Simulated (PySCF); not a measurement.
# IrF6 (-3): ligand-field states, spin distribution, part 2 of 2

PySCF 2.14.0. Atoms count from 0. Earlier steps stand in the parts before.

### 9 Ligand-field states: state-averaged CASSCF (avg hs) in water

Job settings and geometry (Å):

```
{"job": {"kind": "lf", "basis": {"metal": "x2c-TZVPall", "ligand": "x2c-SVPall"}, "nevpt": true, "solvent": "water", "avg": "hs"}, "charge": -3, "metal": "Ir", "open_shell": "d6"}
Ir     0.000000     0.000000     0.000000
F      2.033585     0.000000     0.000000
F     -2.033585    -0.000000    -0.000000
F     -0.000000     2.033585    -0.000000
F      0.000000    -2.033585     0.000000
F     -0.000000     0.000000     2.033585
F      0.000000    -0.000000    -2.033585
```

Method: state-averaged CASSCF of the metal d shell, SC-NEVPT2 on the averaged canonical orbitals, state-interaction spin-orbit coupling.

Output:

```text
basis functions 165, electrons 134, active (6e, 5o)
stage 1: DIIS on the effective Fock matrix, level shift 0.30
cycle   1  E = -18326.8109552711  dE = -1.833e+04  max|g| = 1.447e+01
cycle   2  E = -18223.2874957593  dE =  1.035e+02  max|g| = 1.818e+01
cycle   3  E = -17565.2037682935  dE =  6.581e+02  max|g| = 3.169e+01
cycle   4  E = -18408.2569625579  dE = -8.431e+02  max|g| = 9.080e+00
cycle   5  E = -18418.3913498598  dE = -1.013e+01  max|g| = 2.932e+00
cycle   6  E = -18421.7344580267  dE = -3.343e+00  max|g| = 1.435e+00
cycle   7  E = -18423.4847993976  dE = -1.750e+00  max|g| = 6.236e-01
cycle   8  E = -18423.5993091527  dE = -1.145e-01  max|g| = 2.057e-01
cycle   9  E = -18423.6265819533  dE = -2.727e-02  max|g| = 8.858e-02
cycle  10  E = -18423.6291988802  dE = -2.617e-03  max|g| = 4.506e-02
cycle  11  E = -18423.6298468435  dE = -6.480e-04  max|g| = 2.041e-02
cycle  12  E = -18423.6300369016  dE = -1.901e-04  max|g| = 9.022e-03
cycle  13  E = -18423.6300840874  dE = -4.719e-05  max|g| = 3.616e-03
cycle  14  E = -18423.6300935722  dE = -9.485e-06  max|g| = 1.866e-03
cycle  15  E = -18423.6300957735  dE = -2.201e-06  max|g| = 9.749e-04
cycle  16  E = -18423.6300962991  dE = -5.256e-07  max|g| = 4.683e-04
cycle  17  E = -18423.6300964140  dE = -1.148e-07  max|g| = 2.232e-04
cycle  18  E = -18423.6300964449  dE = -3.095e-08  max|g| = 1.073e-04
cycle  19  E = -18423.6300964520  dE = -7.061e-09  max|g| = 5.008e-05
cycle  20  E = -18423.6300964536  dE = -1.655e-09  max|g| = 2.319e-05
cycle  21  E = -18423.6300964540  dE = -3.529e-10  max|g| = 1.051e-05
cycle  22  E = -18423.6300964541  dE = -1.019e-10  max|g| = 4.654e-06
converged average energy = -18423.6300964541

 mult deg   label        CASSCF/cm-1   NEVPT2/cm-1
   1   1   1A1g                0.0           0.0
   3   3   3T1g            15663.7       19415.0
   3   3   3T2g            20682.8       23852.6
   1   3   1T1g            22233.8       25462.0
   5   3   5T2g            21718.7       30537.4
   1   3   1T2g            32424.0       34057.9
   3   3   3T1g            38117.5       44903.6
   3   3   3T2g            39027.1       45658.6
   3   2   3Eg             41706.9       48200.2
   3   3   3T1g            42162.8       48252.3
   3   3   3T2g            44825.1       49580.8
   1   3   1T2g            46205.4       51929.8
   1   2   1Eg             46712.7       52271.1
   1   1   1A1g            47739.8       53158.0
   5   2   5Eg             46044.4       57236.9
   1   3   1T1g            52751.2       57542.9
   1   3   1T2g            54113.8       58136.2
   1   1   1A2g            53430.2       58153.8
   3   1   3A2g            53506.1       59605.3
   3   3   3T1g            57912.6       61643.9
   1   2   1Eg             61650.2       65193.5
   1   3   1T2g            65720.4       69913.7
   3   2   3Eg             62641.2       71941.3
   3   3   3T1g            64562.2       72756.2
   3   3   3T2g            65150.1       73874.2
   3   1   3A1g            65971.4       74750.6
   1   2   1Eg             70313.3       75933.5
   3   2   3Eg             69759.6       77078.0
   3   1   3A2g            74609.5       79787.1
   1   3   1T2g            74468.9       80014.6
   1   1   1A1g            74589.8       80356.7
   1   1   1A2g            73200.6       80730.5
   1   3   1T1g            76181.8       82774.0
   3   3   3T2g            82947.5       88059.9
   1   2   1Eg             88909.5       88453.5
   3   3   3T1g            83129.6       88690.6
   1   1   1A1g            88788.2       89878.9
   1   3   1T1g            90884.1       95091.0
   1   3   1T2g            88766.2       95763.6
   3   3   3T1g            94154.7      103290.8
   1   2   1Eg            104837.3      113064.3
   1   3   1T2g           111845.1      115632.7
   1   1   1A1g           129912.0      130896.0

spin-orbit levels / cm-1
      0.00  x1  1A1g 0.84 3T1g 0.15
  17401.96  x2  3T1g 0.64 3T2g 0.22 5T2g 0.10
  18591.58  x3  3T1g 0.81 5T2g 0.08 3T2g 0.05
  18893.23  x3  3T1g 0.38 3T2g 0.33 1T1g 0.13
  23972.86  x1  3T1g 0.58 5T2g 0.21 1A1g 0.14
  24557.49  x3  3T1g 0.45 3T2g 0.30 1T1g 0.11
  26340.69  x2  3T2g 0.63 3T1g 0.29 5T2g 0.03
  27103.50  x3  3T2g 0.60 5T2g 0.31 3T1g 0.05
  29355.38  x1  3T2g 0.94
  29360.96  x3  1T1g 0.64 3T2g 0.18 5T2g 0.12
  31246.90  x3  5T2g 0.62 3T2g 0.30 3A2g 0.04
  34077.52  x2  5T2g 0.83 3T2g 0.10
  34099.47  x3  5T2g 0.78 3T2g 0.14
  35738.47  x3  1T2g 0.78 5T2g 0.07 3T2g 0.07
  36651.74  x3  5T2g 0.80 3T1g 0.10 1T2g 0.03
  37007.30  x3  5T2g 0.78 3T1g 0.13 3T1g 0.04
  37493.75  x1  5T2g 0.69 3T1g 0.17 3T1g 0.09
  43754.92  x2  3T1g 0.42 3T2g 0.20 3T2g 0.14
  46178.28  x3  3T2g 0.57 3T1g 0.29 3A2g 0.03
  46722.01  x1  3T1g 0.59 1A1g 0.13 3T1g 0.11
  46896.10  x3  3T1g 0.46 3T2g 0.39 3Eg 0.04
  47848.56  x2  3T1g 0.46 3T2g 0.26 3T2g 0.13
  47864.01  x1  3T2g 0.71 3T2g 0.22 5Eg 0.05
  48148.00  x3  3T1g 0.53 3T2g 0.11 3T2g 0.09
  48926.15  x3  3T1g 0.27 3T2g 0.21 3Eg 0.16
  49239.49  x3  3T1g 0.32 1T2g 0.19 3Eg 0.14
```

It took 21 s on 1 thread of Arm Neoverse V1, shared host; peak memory 0.74 GiB.

Warnings kept with the result: strongly covalent, metal-shell active space is small for this complex.

Key values:

```
             quantity      value
spin-orbit constant ζ  4105 cm⁻¹
```

Powder susceptibility:

```
T (K)  χT (cm³ K/mol)  μ(eff)
    2           0.000    0.04
   20           0.002    0.14
  100           0.012    0.30
  300           0.035    0.53
```

### 10 The runs side by side

From the NEVPT2 states (cm⁻¹; the spread is that of the fitted one-electron ligand-field levels):

```
step            setting  ground state     next state  orbital spread  Racah B     ζ  μ(eff), 300 K
   3           as given          1A1g  3T1g at 19773           26050      730  4042           0.51
   8  basis x2c-TZVPall          1A1g  3T1g at 18617           24903      712  4032           0.52
   9             avg hs          1A1g  3T1g at 19415           25761      740  4105           0.53
```

### 11 Summary of results

The summary covers parts 1 to 2.

```
                                                         quantity                 value
                                                      point group                    Oh
                             rotational constants (main isotopes)  1.61, 1.61, 1.61 GHz
   spin-orbit constant ζ (step 3, state-averaged CASSCF in water)             4042 cm⁻¹
ground multiplicity, μ(eff) at 300 K (step 3, 6 donors at 2.03 Å)            1, 0.51 μB
ground multiplicity, μ(eff) at 300 K (step 8, 6 donors at 2.03 Å)            1, 0.52 μB
ground multiplicity, μ(eff) at 300 K (step 9, 6 donors at 2.03 Å)            1, 0.53 μB
```

**Reading.** The optimisation took 4 steps and gained 0.208 eV; among the close pairs (by a distance rule), Ir0–F5 changed most, from 1.955 to 2.034 Å. In step 3, χT goes from 0.00 at 2 K to 0.03 cm³ K/mol at 300 K: the ground level is non-magnetic, and only a small temperature-independent term remains. 
